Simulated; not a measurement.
# H9OPSi3: single point from an input written key by key

A script is to give a single point from an input written key by key; the system is H9OPSi3. SMILES: [SiH3]O[SiH]([SiH3])P.

Computed with an electronic-structure code through its Python package. Level of theory: wB97M-V/def2-SVP.

### Step 1. Starting point

Bond lengths: Si1–O2 1.656 Å, O2–Si3 1.657 Å, Si3–Si4 2.318 Å, Si3–P5 2.224 Å, Si1–H6 1.482 Å, Si1–H7 1.483 Å, Si1–H8 1.482 Å, Si3–H9 1.485 Å, Si4–H10 1.489 Å, Si4–H11 1.488 Å, Si4–H12 1.489 Å, P5–H13 1.414 Å, P5–H14 1.414 Å. Angles (14 of 22 angles, heavy atoms first): Si1–O2–Si3 139.2°, O2–Si3–Si4 112.0°, O2–Si3–P5 107.0°, Si4–Si3–P5 111.0°, O2–Si1–H6 109.7°, O2–Si1–H7 108.7°, O2–Si1–H8 109.5°, O2–Si3–H9 109.1°, Si4–Si3–H9 110.2°, P5–Si3–H9 107.4°, Si3–Si4–H10 110.4°, Si3–Si4–H11 110.4°, Si3–Si4–H12 110.5°, Si3–P5–H13 97.4°.

No structure file is read: the coordinates are typed or built in the script.

### Step 2. The code

deck_h9opsi3.py reads:

```python
"""H9OPSi3 through the session interface."""

import dft as az

DECK = """
crystal:
  periodic: [false, false, false]
  atoms:
    - { symbol: Si, position_ang: [2.4585, -0.3558, 0.8433] }
    - { symbol: O, position_ang: [1.0109, -0.8713, 0.2272] }
    - { symbol: Si, position_ang: [-0.1999, -0.3189, -0.7601] }
    - { symbol: Si, position_ang: [-1.2709, 1.5319, 0.1337] }
    - { symbol: P, position_ang: [-1.6242, -2.0031, -1.0447] }
    - { symbol: H, position_ang: [3.0427, -1.4152, 1.6989] }
    - { symbol: H, position_ang: [2.2229, 0.8637, 1.6528] }
    - { symbol: H, position_ang: [3.3825, -0.0294, -0.2687] }
    - { symbol: H, position_ang: [0.3699, 0.0118, -2.0911] }
    - { symbol: H, position_ang: [-0.3096, 2.6552, 0.3066] }
    - { symbol: H, position_ang: [-2.3699, 1.9802, -0.7645] }
    - { symbol: H, position_ang: [-1.8575, 1.2025, 1.4615] }
    - { symbol: H, position_ang: [-2.1869, -1.9876, 0.2527] }
    - { symbol: H, position_ang: [-2.6684, -1.264, -1.6476] }
basis:
  gaussian: { orbitals: def2-SVP }
hamiltonian:
  xc: { name: wB97M-V }
"""

session = az.Session.from_yaml(DECK)
rep = session.plan(threads=1).execute().report

print("reference energy %16.6f eV" % rep["reference_energy_ev"])
print("total energy     %16.6f eV" % rep["free_energy_ev"])
print("occupied orbitals outside the frozen core (up, down):", rep["n_occupied"], " frozen:", rep["n_frozen"], " virtual:", rep["n_virtual"])
symbols = ["Si", "O", "Si", "Si", "P", "H", "H", "H", "H", "H", "H", "H", "H", "H"]
```

### Step 3. The run

Started as:

```bash
$ python deck_h9opsi3.py
```

The log of the run:

```text
reference energy    -35101.390779 eV
total energy        -35101.390779 eV
occupied orbitals outside the frozen core (up, down): [37, 37]  frozen: 0  virtual: [94, 94]
```

Run time: 35 s. Hardware: 1 thread of Arm Neoverse V2, shared host; peak memory 0.52 GiB.

Lines on the test bed's own set-up are left out of the output.

### Step 4. What the engine kept of the run

From the engine's report, whether the script printed it or not:

```
             item         value
SCF cycles in all            19
         orbitals           131
total energy (eV)  -35101.39078
```

### Step 5. The command-line twin

The engine's input of that run, saved to a file, gives the whole log.

input.yaml reads:

```yaml
crystal:
  periodic: [false, false, false]
  atoms:
    - { symbol: Si, position_ang: [2.4585, -0.3558, 0.8433] }
    - { symbol: O, position_ang: [1.0109, -0.8713, 0.2272] }
    - { symbol: Si, position_ang: [-0.1999, -0.3189, -0.7601] }
    - { symbol: Si, position_ang: [-1.2709, 1.5319, 0.1337] }
    - { symbol: P, position_ang: [-1.6242, -2.0031, -1.0447] }
    - { symbol: H, position_ang: [3.0427, -1.4152, 1.6989] }
    - { symbol: H, position_ang: [2.2229, 0.8637, 1.6528] }
    - { symbol: H, position_ang: [3.3825, -0.0294, -0.2687] }
    - { symbol: H, position_ang: [0.3699, 0.0118, -2.0911] }
    - { symbol: H, position_ang: [-0.3096, 2.6552, 0.3066] }
    - { symbol: H, position_ang: [-2.3699, 1.9802, -0.7645] }
    - { symbol: H, position_ang: [-1.8575, 1.2025, 1.4615] }
    - { symbol: H, position_ang: [-2.1869, -1.9876, 0.2527] }
    - { symbol: H, position_ang: [-2.6684, -1.264, -1.6476] }
basis:
  gaussian: { orbitals: def2-SVP }
hamiltonian:
  xc: { name: wB97M-V }
```

Started as:

```bash
$ dft run input.yaml --threads 1 --pin off --max-ram 4096MiB --backend cpu --events-out ev --progress --plain --runs-dir out
```

The log of the run, shortened:

```text
Warning: RAYON_NUM_THREADS=1 ignored (pool sized by the plan → 1); use --threads N
[...]
Functional definition: wB97M-V
[...]
  gx(w, u) = 1 - cx + cx01*u + cx10*w
  gss(w, u) = css00 + css04*u^4 + css10*w + css20*w^2 + css43*w^4*u^3
  gos(w, u) = cos00 + cos10*w + (cos20 + cos21*u)*w^2 + (cos60 + cos61*u)*w^6
[...]
      + integral(e_c_pw_mod_opposite_spin*gos(b97_w_opposite, b97_u_opposite)) + vv10(b, c)
1248 factors; integrals over basis functions are off by at most 1.2e-3 eV
480 factors; integrals over basis functions are off by at most 9.7e-6 eV
[...]
mean field -35101.39072261 eV, -1289.9523164787 hartree, gradient 1.6e-5 eV, S^2 0.000000; 0 other end points of the search recorded, 0 dependent functions left out
reference -35101.39077853 eV, -1289.9523185336 hartree; 37, 37 occupied and 94, 94 virtual orbitals, 1248 factors
Total energy: -35101.39077853 eV, -1289.9523185336 hartree
```

Run time: 34 s. Hardware: 1 thread of Arm Neoverse V2, shared host; peak memory 0.49 GiB.

Script and command line differ by 0.000 meV in the energy.

### Step 6. What came out

```
    quantity           value
total energy  -35101.3908 eV
```

In words: The run converged in 19 cycles with 131 orbitals. The geometry is a force-field or estimated start, not a minimum of this method, and the basis set is short of its limit.
